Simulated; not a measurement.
**Mg started in the widest void in zincblende SiGe, 65 atoms, charge +2**

Aim: the barrier for an atom's jump, from a relaxed start and a climbing-image band; single points by other levels frame it (PBEsol and HSE06).

All numbers are computed with an electronic-structure code (PAW, plane waves).

**1. Starting point**

65 atoms (32 Si, 32 Ge, 1 Mg); a = 11.079 Å, b = 11.079 Å, c = 11.079 Å, α = 90.00°, β = 90.00°, γ = 90.00°. All atoms were shaken off their sites by about 0.02 Å along each axis. Defect site 1: (0.500, 0.500, 0.750).

Plan of the steps: (2) PBEsol relaxation at the single k point (¼, ¼, ¼), on 1 × NVIDIA GB200 with 8 threads of Arm Neoverse-V2; (3) HSE06 single point at the single k point (¼, ¼, ¼), on 1 × NVIDIA GB200 with 8 threads of Arm Neoverse-V2; (4) PBEsol band at the single k point (¼, ¼, ¼), on 1 × NVIDIA GB200 with 8 threads of Arm Neoverse-V2; (5) HSE06 single point at the single k point (¼, ¼, ¼), on 1 × NVIDIA GB200 with 8 threads of Arm Neoverse-V2.

**2. PBEsol relaxation in the fixed cell**

Contents of in.yaml:

```yaml
crystal:
  lattice:
    - [11.079496, 0.000000, 0.000000]
    - [0.000000, 11.079496, 0.000000]
    - [0.000000, 0.000000, 11.079496]
  atoms:
    - { symbol: Si, position: [0.998193, 0.001225, 0.998323] }
    - { symbol: Si, position: [0.999452, 0.000102, 0.498457] }
    - { symbol: Si, position: [0.002479, 0.501439, 0.998894] }
    - { symbol: Si, position: [0.996926, 0.498628, 0.499110] }
    - { symbol: Si, position: [0.499687, 0.996357, 0.000539] }
    - { symbol: Si, position: [0.501327, 0.995656, 0.501737] }
    - { symbol: Si, position: [0.498792, 0.498689, 0.998514] }
    - { symbol: Si, position: [0.499470, 0.497061, 0.503493] }
    - { symbol: Si, position: [0.249276, 0.247359, 0.000691] }
    - { symbol: Si, position: [0.249396, 0.249426, 0.499388] }
    - { symbol: Si, position: [0.250312, 0.749710, 0.998803] }
    - { symbol: Si, position: [0.253253, 0.749309, 0.502747] }
    - { symbol: Si, position: [0.750892, 0.248241, 0.996943] }
    - { symbol: Si, position: [0.751501, 0.249820, 0.501589] }
    - { symbol: Si, position: [0.748523, 0.753128, 0.001507] }
    - { symbol: Si, position: [0.749181, 0.747669, 0.499243] }
    - { symbol: Si, position: [0.248994, 0.999200, 0.249569] }
    - { symbol: Si, position: [0.250790, 0.999776, 0.752875] }
    - { symbol: Si, position: [0.249244, 0.499206, 0.247636] }
    - { symbol: Si, position: [0.250595, 0.500041, 0.746083] }
    - { symbol: Si, position: [0.752177, 0.001677, 0.249175] }
    - { symbol: Si, position: [0.751445, 0.998424, 0.749848] }
    - { symbol: Si, position: [0.749214, 0.498833, 0.255585] }
    - { symbol: Si, position: [0.748935, 0.497589, 0.750727] }
    - { symbol: Si, position: [0.000584, 0.251868, 0.250110] }
    - { symbol: Si, position: [0.999867, 0.248370, 0.751373] }
    - { symbol: Si, position: [0.001271, 0.751389, 0.250450] }
    - { symbol: Si, position: [0.002342, 0.748033, 0.751597] }
    - { symbol: Si, position: [0.496138, 0.249339, 0.247748] }
    - { symbol: Si, position: [0.499381, 0.251508, 0.750832] }
    - { symbol: Si, position: [0.498926, 0.751808, 0.248028] }
    - { symbol: Si, position: [0.499232, 0.749829, 0.749925] }
    - { symbol: Ge, position: [0.123752, 0.126762, 0.129739] }
    - { symbol: Ge, position: [0.125859, 0.128838, 0.623621] }
    - { symbol: Ge, position: [0.124753, 0.622743, 0.126241] }
    - { symbol: Ge, position: [0.123553, 0.622975, 0.624367] }
    - { symbol: Ge, position: [0.627493, 0.124197, 0.124695] }
    - { symbol: Ge, position: [0.624186, 0.126819, 0.624543] }
    - { symbol: Ge, position: [0.624296, 0.623882, 0.126131] }
    - { symbol: Ge, position: [0.623907, 0.622826, 0.624477] }
    - { symbol: Ge, position: [0.370527, 0.376490, 0.126750] }
    - { symbol: Ge, position: [0.374342, 0.374304, 0.627116] }
    - { symbol: Ge, position: [0.377594, 0.875664, 0.126220] }
    - { symbol: Ge, position: [0.376562, 0.871218, 0.624369] }
    - { symbol: Ge, position: [0.876465, 0.373926, 0.123846] }
    - { symbol: Ge, position: [0.874506, 0.376401, 0.625361] }
    - { symbol: Ge, position: [0.874777, 0.874856, 0.126940] }
    - { symbol: Ge, position: [0.875032, 0.873684, 0.625468] }
    - { symbol: Ge, position: [0.375614, 0.126289, 0.376900] }
    - { symbol: Ge, position: [0.373808, 0.126769, 0.876055] }
    - { symbol: Ge, position: [0.378180, 0.628066, 0.374395] }
    - { symbol: Ge, position: [0.375294, 0.628763, 0.873882] }
    - { symbol: Ge, position: [0.876022, 0.125455, 0.380992] }
    - { symbol: Ge, position: [0.879428, 0.126259, 0.875843] }
    - { symbol: Ge, position: [0.877311, 0.623536, 0.374176] }
    - { symbol: Ge, position: [0.874574, 0.622883, 0.874310] }
    - { symbol: Ge, position: [0.124281, 0.374038, 0.378079] }
    - { symbol: Ge, position: [0.125102, 0.374509, 0.875940] }
    - { symbol: Ge, position: [0.123881, 0.876567, 0.372165] }
    - { symbol: Ge, position: [0.126150, 0.874148, 0.874731] }
    - { symbol: Ge, position: [0.626306, 0.376239, 0.374934] }
    - { symbol: Ge, position: [0.624290, 0.376630, 0.875542] }
    - { symbol: Ge, position: [0.624293, 0.873397, 0.375927] }
    - { symbol: Ge, position: [0.624333, 0.875718, 0.874517] }
    - { symbol: Mg, position: [0.501680, 0.498119, 0.752794] }
  symmetry: { detect: false }
kpoints:
  mp_grid: { grid: [1, 1, 1], shift: [0.25, 0.25, 0.25] }
hamiltonian:
  xc: pbesol
total_charge: 2
scf:
  occupations: { method: fermi_dirac, width: 0.01 }
relax:
  f_tol: 0.03
  max_steps: 80
  escape_saddle: false
  adjacent_minimum: "off"
output:
  forces: true
  eigenvalues: true
  populations: true
  charged_corrections: { epsilon: 14 }
```

Started as:

```
$ dft run in.yaml --threads 8 --pin off --max-ram 118750MiB --runs-dir r --events-out ev --progress --plain --backend cuda --devices 0, --max-vram 170GiB
```

The runs that follow: Single point with HSE06; Elastic band between the two sites; HSE06 single point.

Q: Predict the outcome of this session. Wanted: for each run, top filled to lowest empty.

The runs gave:

| level | time | top filled to lowest empty (eV) |
| --- | --- | --- |
| PBEsol, relaxation | 4.7 s (GPU) | 0.95 |
| HSE06 | 23 s (GPU) | 1.65 |
| HSE06, at the band's top | 26 s (GPU) | 1.67 |

```
                   quantity                             value
                 relaxation  5 recorded steps, 1.40 eV gained
              largest shift                     0.19 Å (Ge42)
barrier forwards, backwards                     0.91, 0.92 eV
                       jump                      Mg by 2.43 Å
            band iterations                                 4
    top less start by HSE06                           0.97 eV
```

The relaxation lowers the energy by 1.40 eV; the largest shift is 0.19 Å (Ge42). The PBEsol barrier is 0.91 eV forwards and 0.92 eV back, about 35 times kT at 300 K, without charge corrections. The cell's size and k points aren't converged for it. The top is a first-order saddle. On the same two geometries HSE06 gives 0.97 eV. At the same k points, PBEsol gives a spacing 0.70 eV smaller than the 1.65 eV of HSE06. In a defect cell this spacing can involve defect levels, so it need not be the gap. No spin–orbit coupling is included; with elements this heavy it would shift the edges.
